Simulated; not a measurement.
# H on a two-dimensional sheet of SnGe of the honeycomb type: a probe moved over the surface at fixed height, part 2 of 3

Aim: map the energy of H on a two-dimensional sheet of SnGe of the honeycomb type (2 atoms of substrate and one adsorbate in a 1 × 1 cell) over two coordinates, and find its wells, ridges and stiffness.

DFT PBE+D3(BJ), scalar-relativistic, plane waves, PAW. The steps go on from the part before.

## Step 5: The run at (8/9, 4/9) of the map's two axes

input.yaml

```yaml
crystal:
  lattice:
    - [4.33840657, 0.0, 0.0]
    - [-2.169203285, 3.7571703016, 0.0]
    - [0.0, 0.0, 18.077093688]
  atoms:
    - { symbol: Ge, position: [0.3333333333, 0.6666666667, 0.2642622631] }
    - { symbol: Sn, position: [0.6666666667, 0.3333333333, 0.2212745073] }
    - { symbol: H, position: [1.2222222222, 1.1111111111, 0.4468137316], spin: 1.0 }
basis:
  ecutwfc: 420
kpoints:
  mp_grid: { grid: [6, 6, 1] }
hamiltonian:
  xc: pbe
  pseudopotentials: { kind: paw, paw: { folder: soft_1 } }
  dispersion: d3bj
scf:
  occupations: { method: gaussian, width: 0.05 }
output:
  forces: true
  eigenvalues: true
  populations: true
magnetization:
  spin_polarized: true
efield:
  axis: 3
  dipole_correction: true
  ramp_width: 0.04
```

Started as:

```bash
$ dft run input.yaml --threads 1 --pin off --max-ram 3072MiB --backend cpu --events-out ev --progress --plain --runs-dir out
```

Standard output, cut to the lines that bear on the results:

```text
Warning: RAYON_NUM_THREADS=1 ignored (pool sized by the plan → 1); use --threads N
[...]
Pseudopotentials: kind: paw
Pseudopotential: Ge, paw, valence charge 14, recommended cutoff 420 eV (normal), <dir>
Pseudopotential: Sn, paw, valence charge 14, recommended cutoff 420 eV (normal), <dir>
Pseudopotential: H, paw, valence charge 1, recommended cutoff 420 eV (normal), <dir>
Functional definition: PBE
[...]
Crystal: 3 atoms, lattice volume = 294.659 Å³
[...]
--- Band table (eV; the first three rows and the last of 26) ---
  k-point 0 ↑: bands = ["-26.1980", "-26.1833", "-26.1833", "-26.1405", "-26.1404", "-23.2509", "-23.2008", "-23.2008", "-23.1324", "-23.1324", "-12.1600", "-5.5343", "-4.9869", "-2.2022", "-2.2021", "-1.5015", "0.3619", "1.7125", "1.7128"]
[...]
--- Löwdin populations: 3 sites ---
  site symbol       q [e]    m [muB]
     0     Ge     14.2846    -0.0074
     1     Sn     13.6582     0.0132
     2      H      0.9962     0.9913
  spilling = 0.002103 (of n_electrons = 29.000000)
```

Run time: 27 s. Hardware: 1 thread of Arm Neoverse V2, shared host; peak memory 0.47 GiB.

Read from this run: gap on the mesh 0.19 eV (a mesh can miss band crossings, so it may be none); dipole along +c -0.031 e·Å per cell.

## Step 6: Variant: mixing.algorithm msr1, mixing.beta 0.2, mixing.ndim 8

input.yaml: that of step 5 with these lines changed.

```diff
@@ -19,2 +19,3 @@
   occupations: { method: gaussian, width: 0.05 }
+  mixing: { algorithm: msr1, beta: 0.2, ndim: 8 }
 output:
@@ -22,3 +23,2 @@
   eigenvalues: true
-  populations: true
 magnetization:
```

Started as:

```bash
$ dft run input.yaml --threads 1 --pin off --max-ram 3072MiB --backend cpu --events-out ev --progress --plain --runs-dir out
```

Standard output:

```text
Warning: RAYON_NUM_THREADS=1 ignored (pool sized by the plan → 1); use --threads N
Engine: dft, aarch64-unknown-linux-gnu
Pseudopotentials: kind: paw
Pseudopotential: Ge, paw, valence charge 14, recommended cutoff 420 eV (normal), <dir>
Pseudopotential: Sn, paw, valence charge 14, recommended cutoff 420 eV (normal), <dir>
Pseudopotential: H, paw, valence charge 1, recommended cutoff 420 eV (normal), <dir>
Functional definition: PBE
  parameter kappa = 0.804
  parameter beta = 0.06672455060314922
  exchange = pbe_x(kappa = kappa, mu = beta*pi^2/3)
  correlation = pbe_c(beta = beta)
Crystal: 3 atoms, lattice volume = 294.659 Å³
Basis set: ecut = 420 eV, 5779 PW (Γ), exchange–correlation on 60×60×250 points (8 copies of the dense FFT grid, shifted against one another)
Bands: 19, of which v1, the nominal top of the filled ones, is band 15 counted from 1 (14 counted from 0)
Symmetry: 2 space group operations
k-points: 13 of 36 (time reversal used)
Non-local potential: Ge, projectors of the file, l = 0: 2, l = 1: 2, l = 2: 3, l = 3: 1
Non-local potential: Sn, projectors of the file, l = 0: 2, l = 1: 2, l = 2: 2, l = 3: 1
Non-local potential: H, projectors of the file, l = 0: 2, l = 1: 1
PAW form: soft (Blöchl's): semilocal exchange-correlation on the pseudo side does not see the compensation charge
PAW one-centre angular grid: Ge, 590 points (default); XC on 64 Gauss nodes
PAW one-centre angular grid: Sn, 590 points (default); XC on 64 Gauss nodes
PAW one-centre angular grid: H, 110 points (default); XC on 64 Gauss nodes
Starting moments: Σ|m| = 1 μB on 1 of 3 sites
Initial wavefunctions: pseudopotential atomic-orbital guess
Functional: x = pbe(κ = 0.804, μ = 0.2195149727645171), c = pbe(β = 0.06672455060314922)
iter 1 solved again at ethr=2.60e-3 eV; its pass at ethr=3.10e-3 eV (dr2=7.54e-1 eV) is discarded
SCF iter   1: F=—  HF=-10332.402455 eV  |F-HF|=—  |Δ(HF+E_count)|=         —  Δρ=6.66e-3 (↑6.66e-3 ↓5.96e-3)  dr2=7.66e-1  dr2_m=8.58e-3  M=1.000 μB ∫|m|=1.005 μB  β_m=1.00  ethr=2.60e-3  p=-0.000 e·Å  D=-2.74e-6 V/Å  ΔV_dip=0.00 eV  dr2_dipole=2.23e-2  V_vac-E_F(+/−)=5.40/5.40 eV  ⟨swp⟩=1.0  Hψ=3638  notcnv=0
efield: sawtooth ramp at fractional position 0.8140 (placed from the atoms, in the widest stretch of the axis that holds none; the zero of the levels goes with the place), width 0.0400; the density the first Hamiltonian is built on has a dipole p = -0.000 e·Å; the dipole correction subtracts the counter field D = -2.74e-6 V/Å, which shifts the + side's vacuum level by +0.00 eV against the − side's; the planar-averaged density in the ramp window peaks in size at 2.5e-6 e/Å³
preconditioner: auto → Resta (q_TF=auto, 1.854 Å⁻¹)  ε∞=1.7  [insulator: Δε(μ)=0.280 eV  Ē_g=7.619 eV  σ=0.050 eV  W_gap=1.00  n_scr=40 (ndim 8)  ℏωp=6.5 eV  f_vac=0.637  D(μ)=0.00/eV (n_scr^D=0)  ε∞_Penn≈1.7  vacuum switching on, ρ_ref=4.2e-3 e/Å³]
spin=Collinear: Resta preconditioning applied to the charge; magnetization (m = ρ↑ − ρ↓) channel mixes plain (no charge-response kernel on spin).
SCF iter   2: F=—  HF=-10332.317283 eV  |F-HF|=—  |Δ(HF+E_count)|=   8.52e-2  Δρ=5.01e-3 (↑5.01e-3 ↓4.56e-3)  dr2=3.63e-1  dr2_m=3.07e-3  M=1.000 μB ∫|m|=1.007 μB  β_m=1.00  ethr=2.60e-3  p=-0.033 e·Å  D=-2.05e-2 V/Å  ΔV_dip=0.37 eV  dr2_dipole=4.39e-4  V_vac-E_F(+/−)=5.29/4.92 eV  ⟨swp⟩=2.7  Hψ=650  notcnv=0
SCF iter   3: F=—  HF=-10332.247112 eV  |F-HF|=—  |Δ(HF+E_count)|=   7.02e-2  Δρ=2.62e-3 (↑2.62e-3 ↓2.39e-3)  dr2=8.74e-2  dr2_m=7.87e-4  M=0.999 μB ∫|m|=1.009 μB  β_m=1.00  ethr=1.25e-3  p=-0.046 e·Å  D=-2.83e-2 V/Å  ΔV_dip=0.51 eV  dr2_dipole=2.67e-3  V_vac-E_F(+/−)=4.98/4.47 eV  ⟨swp⟩=3.5  Hψ=778  notcnv=0
SCF iter   4: F=—  HF=-10332.234092 eV  |F-HF|=—  |Δ(HF+E_count)|=   1.30e-2  Δρ=8.06e-4 (↑8.06e-4 ↓7.68e-4)  dr2=7.07e-3  dr2_m=3.23e-5  M=1.000 μB ∫|m|=1.010 μB  β_m=1.00  ethr=3.01e-4  p=-0.023 e·Å  D=-1.39e-2 V/Å  ΔV_dip=0.25 eV  dr2_dipole=2.57e-4  V_vac-E_F(+/−)=4.53/4.28 eV  ⟨swp⟩=3.0  Hψ=974  notcnv=0  defer=12
SCF iter   5: F=—  HF=-10332.234776 eV  |F-HF|=—  |Δ(HF+E_count)|=   6.84e-4  Δρ=5.78e-4 (↑5.78e-4 ↓5.59e-4)  dr2=3.37e-3  dr2_m=1.26e-5  M=1.000 μB ∫|m|=1.011 μB  β_m=1.00  ethr=2.44e-5  p=-0.027 e·Å  D=-1.64e-2 V/Å  ΔV_dip=0.30 eV  dr2_dipole=1.87e-5  V_vac-E_F(+/−)=4.53/4.23 eV  ⟨swp⟩=1.5  Hψ=526  notcnv=0  defer=12
SCF iter   6: F=—  HF=-10332.235629 eV  |F-HF|=—  |Δ(HF+E_count)|=   8.53e-4  Δρ=1.48e-4 (↑1.48e-4 ↓1.46e-4)  dr2=2.94e-4  dr2_m=8.40e-7  M=1.000 μB ∫|m|=1.011 μB  β_m=1.00  ethr=1.16e-5  p=-0.030 e·Å  D=-1.86e-2 V/Å  ΔV_dip=0.34 eV  dr2_dipole=3.48e-6  V_vac-E_F(+/−)=4.52/4.18 eV  ⟨swp⟩=2.5  Hψ=804  notcnv=0  defer=12
SCF iter   7: F=—  HF=-10332.236201 eV  |F-HF|=—  |Δ(HF+E_count)|=   5.73e-4  Δρ=1.05e-4 (↑1.05e-4 ↓1.01e-4)  dr2=1.17e-4  dr2_m=3.33e-7  M=1.000 μB ∫|m|=1.011 μB  β_m=0.20  ethr=1.01e-6  p=-0.029 e·Å  D=-1.79e-2 V/Å  ΔV_dip=0.32 eV  dr2_dipole=1.18e-6  V_vac-E_F(+/−)=4.51/4.18 eV  ⟨swp⟩=2.6  Hψ=748  notcnv=0  defer=12
Mixer restart at iter 7: flushing history
spin-set hold released at iteration 7 (site moments contracting): the magnetisation degrees of freedom join the quasi-Newton model from the next iteration; the mixer history was flushed
SCF iter   8: F=—  HF=-10332.236598 eV  |F-HF|=—  |Δ(HF+E_count)|=   3.97e-4  Δρ=8.51e-5 (↑8.51e-5 ↓8.16e-5)  dr2=7.55e-5  dr2_m=2.12e-7  M=1.000 μB ∫|m|=1.011 μB  β_m=0.59  ethr=4.05e-7  p=-0.029 e·Å  D=-1.81e-2 V/Å  ΔV_dip=0.33 eV  dr2_dipole=2.96e-7  V_vac-E_F(+/−)=4.51/4.18 eV  ⟨swp⟩=1.5  Hψ=535  notcnv=0  defer=12
SCF iter   9: F=—  HF=-10332.238347 eV  |F-HF|=—  |Δ(HF+E_count)|=   1.75e-3  Δρ=1.92e-5 (↑1.89e-5 ↓1.92e-5)  dr2=2.47e-5  dr2_m=1.43e-8  M=1.000 μB ∫|m|=1.011 μB  β_m=0.47  ethr=2.60e-7  p=-0.030 e·Å  D=-1.81e-2 V/Å  ΔV_dip=0.33 eV  dr2_dipole=5.72e-6  V_vac-E_F(+/−)=4.51/4.18 eV  ⟨swp⟩=2.3  Hψ=671  notcnv=0  defer=12
SCF iter  10: F=—  HF=-10332.238375 eV  |F-HF|=—  |Δ(HF+E_count)|=   2.81e-5  Δρ=6.33e-6 (↑6.33e-6 ↓6.16e-6)  dr2=9.00e-7  dr2_m=6.08e-9  M=1.000 μB ∫|m|=1.011 μB  β_m=0.62  ethr=8.51e-8  p=-0.030 e·Å  D=-1.86e-2 V/Å  ΔV_dip=0.34 eV  dr2_dipole=4.70e-10  V_vac-E_F(+/−)=4.51/4.18 eV  ⟨swp⟩=2.0  Hψ=589  notcnv=0  defer=12
SCF iter  11: F=—  HF=-10332.238391 eV  |F-HF|=—  |Δ(HF+E_count)|=   1.64e-5  Δρ=2.62e-6 (↑2.50e-6 ↓2.62e-6)  dr2=1.26e-7  dr2_m=4.95e-9  M=1.000 μB ∫|m|=1.011 μB  β_m=0.68  ethr=3.10e-9  p=-0.030 e·Å  D=-1.86e-2 V/Å  ΔV_dip=0.34 eV  dr2_dipole=3.38e-8  V_vac-E_F(+/−)=4.51/4.18 eV  ⟨swp⟩=2.3  Hψ=642  notcnv=0  defer=12
iter 12 did not close the SCF: its close was put off for a magnetic moment that had not settled (scf_convergence_deferred on its scf_iter line)
SCF iter  12: F=-10332.238396 eV  HF=-10332.238395 eV  |F-HF|=7.72e-7  |Δ(HF+E_count)|=   4.06e-6  Δρ=1.21e-6 (↑1.21e-6 ↓1.16e-6)  dr2=2.66e-8  dr2_m=2.36e-9  M=1.000 μB ∫|m|=1.011 μB  β_m=0.82  ethr=3.45e-10  p=-0.030 e·Å  D=-1.87e-2 V/Å  ΔV_dip=0.34 eV  dr2_dipole=7.29e-9  V_vac-E_F(+/−)=4.51/4.18 eV  ⟨swp⟩=11.0  Hψ=2641  notcnv=0
iter 13 met the thresholds in force, and the SCF goes on: an eigenvalue changes by 4.48 meV, over its tolerance of 0.50 meV (output.eigenvalues, Limitations)
SCF iter  13: F=-10332.238396 eV  HF=-10332.238396 eV  |F-HF|=5.28e-8  |Δ(HF+E_count)|=   9.37e-7  Δρ=7.09e-7 (↑7.09e-7 ↓5.96e-7)  dr2=7.84e-9  dr2_m=5.53e-10  M=1.000 μB ∫|m|=1.011 μB  β_m=0.88  ethr=9.18e-11  p=-0.031 e·Å  D=-1.88e-2 V/Å  ΔV_dip=0.34 eV  dr2_dipole=1.93e-9  V_vac-E_F(+/−)=4.51/4.18 eV  ⟨swp⟩=3.7  Hψ=1882  notcnv=0
SCF iter  14: F=-10332.238396 eV  HF=-10332.238396 eV  |F-HF|=4.17e-9  |Δ(HF+E_count)|=   7.90e-8  Δρ=2.46e-7 (↑2.46e-7 ↓2.06e-7)  dr2=5.38e-10  dr2_m=2.02e-11  M=1.000 μB ∫|m|=1.011 μB  ethr=2.70e-11  p=-0.031 e·Å  D=-1.88e-2 V/Å  ΔV_dip=0.34 eV  dr2_dipole=2.92e-12  V_vac-E_F(+/−)=4.52/4.18 eV  ⟨swp⟩=2.5  Hψ=1721  notcnv=0
SCF 1 converged in 14 iterations: F = -10332.238396 eV  dr2 = 5.38e-10
SCF converged after 14 iterations
an eigenvalue changed by more than its tolerance at an iteration that met the thresholds in force, so the SCF went on 1 time: the last check found none over its tolerance
Magnetization: 0.9998 μB (14.9999 up, 14.0001 down)
Absolute magnetization: 1.0109 μB (∫|ρ↑−ρ↓|, with the PAW one-centre terms)
Spin contamination: 0.0010 ħ² per cell (⟨S²⟩ above its minimum at these occupations)
Per-site moments (μB) at R_I (Å): [(0.0015154679530259218, 1.0818042306735303), (0.003979994377933014, 1.0818042306735303), (0.9486875607755373, 1.6380830783540787)]
Free energy (F): -10332.238396 eV
Harris-Foulkes:  -10332.238396 eV  (|F-HF|=4.17e-9)
Internal energy: -10332.238330 eV  (E = F + TS)
E sigma→0 (E₀):  -10332.238363 eV
Entropy (-TS):   -0.000067 eV (-0.022 meV/atom)
Fermi energy:    -1.934516 eV
Dipole field:    D = -0.018802 V/Å  (p = -0.030617 e·Å, saw-weighted, corrected)
Work function:   Φ+ = 4.5151 eV   Φ− = 4.1753 eV
Levels:          The Fermi level and band energies are counted from a zero that moves with the ramp; work functions are not
--- Per-component energies (eV) ---
  E_band       = -549.187427
  E_kinetic    = 270.113445
  E_local      = -13604.851381  (includes V_loc(G=0)·N_el)
  E_nonlocal   = 360.857052
  E_hartree    = 6594.758525
  E_xc         = -203.708062
  E_vxc        = -152.933800  (∫ρ·V_xc dr)
  E_paw        = -6380.627426  (= ΣΔE_a)
  E_vpaw       = -611.058759  (= ΣTr[D̂ρ^β])
  E_aug_tail   = -0.000419  (compensation charges beyond the density's cutoff)
  E_efield     = 0.000288  (sawtooth field / dipole correction)
  E_vefield    = -0.829750  (∫n·V_field dr)
  E_ewald      = 2631.565813
  E_disp       = -0.346165  (pairwise vdW)
  E_smearing   = -0.000067  (= −TS)
  E_closure    = -0.000000  (closes the sum)
  Σ components = -10332.238396   (vs F -10332.238396, Δ=0.00e0)
--- Forces (eV/Å), atoms counted from 1 ---
  atom   1  Ge    -0.00143563    -0.00082886     0.03857697
  atom   2  Sn     0.00283692     0.00163790    -0.00032011
  atom   3  H     -0.00140168    -0.00080926    -0.03825200
  max |Σ_I F_I| component: 4.87e-6 eV/Å
--- Band table (eV; the first three rows and the last of 26) ---
  k-point 0 ↑: bands = ["-26.1981", "-26.1834", "-26.1834", "-26.1406", "-26.1405", "-23.2511", "-23.2010", "-23.2009", "-23.1326", "-23.1326", "-12.1600", "-5.5343", "-4.9870", "-2.2023", "-2.2022", "-1.5016", "0.3619", "1.7124", "1.7127"]
  k-point 1 ↑: bands = ["-26.1985", "-26.1835", "-26.1832", "-26.1405", "-26.1404", "-23.2474", "-23.2037", "-23.2017", "-23.1333", "-23.1277", "-11.8954", "-5.7474", "-5.1857", "-3.5743", "-2.6711", "-0.1498", "0.3511", "1.7950", "2.3966"]
  k-point 2 ↑: bands = ["-26.1991", "-26.1835", "-26.1828", "-26.1406", "-26.1402", "-23.2399", "-23.2090", "-23.2031", "-23.1350", "-23.1178", "-11.1482", "-7.3939", "-5.0723", "-3.4502", "-3.3296", "-0.6966", "0.0270", "2.4708", "3.0364"]
  k-point 12 ↓: bands = ["-26.1993", "-26.1832", "-26.1823", "-26.1396", "-26.1392", "-23.2341", "-23.2100", "-23.2018", "-23.1350", "-23.1121", "-10.4371", "-8.5412", "-3.5862", "-3.0073", "-1.3167", "-0.3306", "2.1406", "2.9469", "3.8226"]
```

Wall time 23 s (1 thread of Arm Neoverse V2, shared host); peak memory 0.48 GiB.

| run | ending | energy change | gap (eV) | abs. moment (μB) | force (eV/Å) | cycles | time |
| --- | --- | --- | --- | --- | --- | --- | --- |
| step 5 | converged | 0 | 0.19 | 1.01 | 0.04 | 13 | 27 s |
| variant | converged | 0.0 meV/atom | 0.19 | 1.01 | 0.04 | 14 | 23 s |

With the changed mixing the energy agrees within 0.5 meV/atom. Cost: 14 SCF cycles against 13.

## Step 7: Grid point (2/9, 1/9) of the map's two axes

input.yaml: that of step 5 with these lines changed.

```diff
@@ -8,3 +8,3 @@
     - { symbol: Sn, position: [0.6666666667, 0.3333333333, 0.2212745073] }
-    - { symbol: H, position: [1.2222222222, 1.1111111111, 0.4468137316], spin: 1.0 }
+    - { symbol: H, position: [0.5555555556, 0.7777777778, 0.4468137316], spin: 1.0 }
 basis:
```

Started as:

```bash
$ dft run input.yaml --threads 1 --pin off --max-ram 3072MiB --backend cpu --events-out ev --progress --plain --runs-dir out
```

Standard output:

```text
[... 47 lines left out ...]
SCF 1 converged in 13 iterations: F = -10332.243401 eV  dr2 = 4.30e-9
this state was not tested for a lower state beside it, because the mixer in use, unlike msr1, does not test its closes by its own steps (another_mixer; see scf.mixing.algorithm and scf.lower_state_search)
SCF converged after 13 iterations
an eigenvalue changed by more than its tolerance at an iteration that met the thresholds in force, so the SCF went on 1 time: the last check found none over its tolerance
Magnetization: 0.9997 μB (14.9999 up, 14.0001 down)
Absolute magnetization: 1.0646 μB (∫|ρ↑−ρ↓|, with the PAW one-centre terms)
Spin contamination: 0.0126 ħ² per cell (⟨S²⟩ above its minimum at these occupations)
Per-site moments (μB) at R_I (Å): [(-0.007687430236484496, 1.0818042306735303), (0.014332155911352517, 1.0818042306735303), (0.9003975529610516, 1.4041431317018478)]
Free energy (F): -10332.243401 eV
Harris-Foulkes:  -10332.243401 eV  (|F-HF|=3.74e-8)
Internal energy: -10332.242571 eV  (E = F + TS)
E sigma→0 (E₀):  -10332.242986 eV
Entropy (-TS):   -0.000829 eV (-0.276 meV/atom)
Fermi energy:    -1.914507 eV
Dipole field:    D = -0.019681 V/Å  (p = -0.032048 e·Å, saw-weighted, corrected)
Work function:   Φ+ = 4.5058 eV   Φ− = 4.1501 eV
Levels:          The Fermi level and band energies are counted from a zero that moves with the ramp; work functions are not
--- Per-component energies (eV) ---
  E_band       = -549.681171
  E_kinetic    = 270.083806
  E_local      = -13606.392802  (includes V_loc(G=0)·N_el)
  E_nonlocal   = 360.862378
  E_hartree    = 6595.314062
  E_xc         = -203.690142
  E_vxc        = -152.915824  (∫ρ·V_xc dr)
  E_paw        = -6380.635700  (= ΣΔE_a)
  E_vpaw       = -611.074899  (= ΣTr[D̂ρ^β])
  E_aug_tail   = -0.000416  (compensation charges beyond the density's cutoff)
  E_efield     = 0.000315  (sawtooth field / dipole correction)
  E_vefield    = -0.868498  (∫n·V_field dr)
  E_ewald      = 2632.562196
  E_disp       = -0.346268  (pairwise vdW)
  E_smearing   = -0.000829  (= −TS)
  E_closure    = -0.000000  (closes the sum)
  Σ components = -10332.243401   (vs F -10332.243401, Δ=0.00e0)
--- Forces (eV/Å), atoms counted from 1 ---
  atom   1  Ge    -0.00692866    -0.00400026     0.06686530
  atom   2  Sn     0.01442993     0.00833112    -0.00560752
  atom   3  H     -0.00750268    -0.00433167    -0.06128300
  max |Σ_I F_I| component: 2.52e-5 eV/Å
--- Band table (eV; the first three rows and the last of 26) ---
  k-point 0 ↑: bands = ["-26.2245", "-26.2096", "-26.2095", "-26.1665", "-26.1664", "-23.2610", "-23.2117", "-23.2113", "-23.1439", "-23.1437", "-12.1782", "-5.6049", "-4.9245", "-2.2214", "-2.2209", "-1.5191", "0.3754", "1.6903", "1.6946"]
  k-point 1 ↑: bands = ["-26.2248", "-26.2097", "-26.2094", "-26.1665", "-26.1663", "-23.2574", "-23.2141", "-23.2123", "-23.1446", "-23.1388", "-11.9135", "-5.8167", "-5.1298", "-3.5903", "-2.6897", "-0.1542", "0.3706", "1.7654", "2.3818"]
  k-point 2 ↑: bands = ["-26.2255", "-26.2097", "-26.2090", "-26.1666", "-26.1661", "-23.2499", "-23.2195", "-23.2137", "-23.1462", "-23.1290", "-11.1663", "-7.4182", "-5.0829", "-3.4453", "-3.3474", "-0.6891", "0.0514", "2.3682", "3.0431"]
  k-point 12 ↓: bands = ["-26.2301", "-26.2128", "-26.2111", "-26.1648", "-26.1643", "-23.2374", "-23.2151", "-23.2066", "-23.1446", "-23.1226", "-10.4615", "-8.5479", "-3.6025", "-3.0587", "-1.3088", "-0.3213", "1.1599", "3.2891", "3.8088"]
--- Löwdin populations: 3 sites ---
  site symbol       q [e]    m [muB]
     0     Ge     14.2813    -0.0403
     1     Sn     13.6608     0.0568
     2      H      0.9961     0.9801
  spilling = 0.002132 (of n_electrons = 29.000000)
```

Wall time 25 s (1 thread of Arm Neoverse V2, shared host); peak memory 0.47 GiB.

This gives work function 4.51 eV (top face), 4.15 eV (bottom face); gap on the mesh 0.08 eV, too small against the smearing to count; dipole along +c -0.032 e·Å per cell.

## Step 8: Point (1/9, 4/9) of the map's two axes

input.yaml: that of step 7 with these lines changed.

```diff
@@ -8,3 +8,3 @@
     - { symbol: Sn, position: [0.6666666667, 0.3333333333, 0.2212745073] }
-    - { symbol: H, position: [0.5555555556, 0.7777777778, 0.4468137316], spin: 1.0 }
+    - { symbol: H, position: [0.4444444444, 1.1111111111, 0.4468137316], spin: 1.0 }
 basis:
```

Started as:

```bash
$ dft run input.yaml --threads 1 --pin off --max-ram 3072MiB --backend cpu --events-out ev --progress --plain --runs-dir out
```

Standard output, cut to the lines that bear on the results:

```text
[...]
this state was not tested for a lower state beside it, because the mixer in use, unlike msr1, does not test its closes by its own steps (another_mixer; see scf.mixing.algorithm and scf.lower_state_search)
SCF converged after 13 iterations
an eigenvalue changed by more than its tolerance at an iteration that met the thresholds in force, so the SCF went on 1 time: the last check found none over its tolerance
[...]
--- Band table (eV; the first three rows and the last of 40) ---
  k-point 0 ↑: bands = ["-26.2076", "-26.1929", "-26.1927", "-26.1498", "-26.1498", "-23.2587", "-23.2087", "-23.2087", "-23.1405", "-23.1405", "-12.1691", "-5.5459", "-4.9778", "-2.2116", "-2.2105", "-1.5050", "0.3581", "1.7040", "1.7049"]
[...]
--- Löwdin populations: 3 sites ---
  site symbol       q [e]    m [muB]
     0     Ge     14.2828    -0.0083
     1     Sn     13.6588     0.0154
     2      H      0.9972     0.9893
  spilling = 0.002111 (of n_electrons = 29.000000)
```

Run time: 41 s. Hardware: 1 thread of Arm Neoverse V2, shared host; peak memory 0.52 GiB.

Read from this run: gap on the mesh 0.18 eV (a mesh can miss band crossings, so it may be none); dipole along +c -0.032 e·Å per cell.

## Step 9: Point (4/9, 1/9) of the map's two axes

input.yaml: that of step 8 with these lines changed.

```diff
@@ -8,3 +8,3 @@
     - { symbol: Sn, position: [0.6666666667, 0.3333333333, 0.2212745073] }
-    - { symbol: H, position: [0.4444444444, 1.1111111111, 0.4468137316], spin: 1.0 }
+    - { symbol: H, position: [0.7777777778, 0.7777777778, 0.4468137316], spin: 1.0 }
 basis:
```

Started as:

```bash
$ dft run input.yaml --threads 1 --pin off --max-ram 3072MiB --backend cpu --events-out ev --progress --plain --runs-dir out
```

Standard output, cut to the lines that bear on the results:

```text
[...]
this state was not tested for a lower state beside it, because the mixer in use, unlike msr1, does not test its closes by its own steps (another_mixer; see scf.mixing.algorithm and scf.lower_state_search)
SCF converged after 13 iterations
an eigenvalue changed by more than its tolerance at an iteration that met the thresholds in force, so the SCF went on 1 time: the last check found none over its tolerance
[...]
--- Band table (eV; the first three rows and the last of 40) ---
  k-point 0 ↑: bands = ["-26.2005", "-26.1858", "-26.1857", "-26.1430", "-26.1429", "-23.2524", "-23.2024", "-23.2023", "-23.1340", "-23.1339", "-12.1620", "-5.5451", "-4.9773", "-2.2044", "-2.2039", "-1.5035", "0.3643", "1.7085", "1.7116"]
[...]
--- Löwdin populations: 3 sites ---
  site symbol       q [e]    m [muB]
     0     Ge     14.2845    -0.0106
     1     Sn     13.6582     0.0176
     2      H      0.9962     0.9899
  spilling = 0.002107 (of n_electrons = 29.000000)
```

Run time: 41 s. Hardware: 1 thread of Arm Neoverse V2, shared host; peak memory 0.52 GiB.

Read from this run: gap on the mesh 0.18 eV (a mesh can miss band crossings, so it may be none); dipole along +c -0.031 e·Å per cell.

(Part 2 of 3 ends here.)
